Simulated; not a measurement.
# Sn2ClO2: the cost of one run

Computed with an electronic-structure code (DFT PBE+D3(BJ), scalar-relativistic, plane waves, PAW, unless a step's input says otherwise).

7 further runs of the same task are left out: 7 set aside as unsound or not needed.

### 1 The starting structure

Symmetry: P4mm, No. 99, tetragonal system. Conventional cell: a = 3.820 Å, b = 3.820 Å, c = 17.863 Å, α = 90.00°, β = 90.00°, γ = 90.00°. Around Sn (site symmetry 4mm) lie 4 O at 2.25 Å. Around O (site symmetry 2mm) lie 4 Sn at 2.25 Å. Around Sn (site symmetry 4mm) lie 4 O at 2.25 Å and 1 Cl at 2.42 Å. Around Cl (site symmetry 4mm) lie 1 Sn at 2.42 Å.

Coordinates:

```
Sn O Cl
1.0
     3.82017    0.00000    0.00000
     0.00000    3.82017    0.00000
     0.00000    0.00000   17.86304
Sn O Cl
2 2 1
Direct
  0.50000 0.00000 0.22393
  0.00000 0.50000 0.35621
  0.00000 0.00000 0.29007
  0.50000 0.50000 0.29007
  0.00000 0.50000 0.49169
```

This is the geometry of the first run shown, built on a cell relaxed beforehand with the same method.

### 2 What is varied

Atoms count from 1 in the order of the input.

Cl is moved over the surface cell; relaxed at each place: the height of the adsorbate's atoms; substrate rigid; the origin of the map has the adsorbate above Sn4.

The axes are (1) position of Cl5 along the first surface vector, from above Sn4: 8 values from 0.000 to 0.875, periodic; (2) position of Cl5 along the second surface vector, from above Sn4: 8 values from 0.000 to 0.875, periodic.

Relaxed at each point: the height of the adsorbate's atoms; substrate rigid. Points are written as (first, second).

The two vectors of the plane (Å): (3.820, 0.000, 0.000); (0.000, 3.820, 0.000).

### 3 Point (0/8, 0/8) of the map's two axes

Input file input.yaml:

```yaml
crystal:
  lattice:
    - [3.8201711355, 0.0, 0.0]
    - [0.0, 3.8201711355, 0.0]
    - [0.0, 0.0, 17.8630357197]
  atoms:
    - { symbol: Sn, position: [0.5, 0.0, 0.2239261043] }
    - { symbol: O, position: [0.0, 0.0, 0.2900692772] }
    - { symbol: O, position: [0.5, 0.5, 0.2900692772] }
    - { symbol: Sn, position: [0.0, 0.5, 0.3562124501] }
    - { symbol: Cl, position: [0.0, 0.5, 0.4916877432], spin: 1.0 }
basis:
  ecutwfc: 420
kpoints:
  mp_grid: { grid: [7, 7, 1] }
hamiltonian:
  xc: pbe
  pseudopotentials: { kind: paw, paw: { folder: soft_1 } }
  dispersion: d3bj
scf:
  occupations: { method: gaussian, width: 0.05 }
output:
  forces: true
  eigenvalues: true
  populations: true
magnetization:
  spin_polarized: true
relax:
  adjacent_minimum: "off"
  f_tol: 0.025
  max_steps: 16
  constraints: [{ sites: [0, 1, 2, 3] }, { sites: [4], fix: xy }]
efield:
  axis: 3
  dipole_correction: true
  ramp_width: 0.04
```

The run is started by

```console
dft run input.yaml --threads 1 --pin off --max-ram 3072MiB --backend cpu --events-out ev --progress --plain --runs-dir out
```

**Question.** How long does this run take on 1 thread of Intel Xeon Platinum 8488C (Sapphire Rapids), shared host, and how much memory does it need?

About 58 s, with a peak of 0.55 GiB.
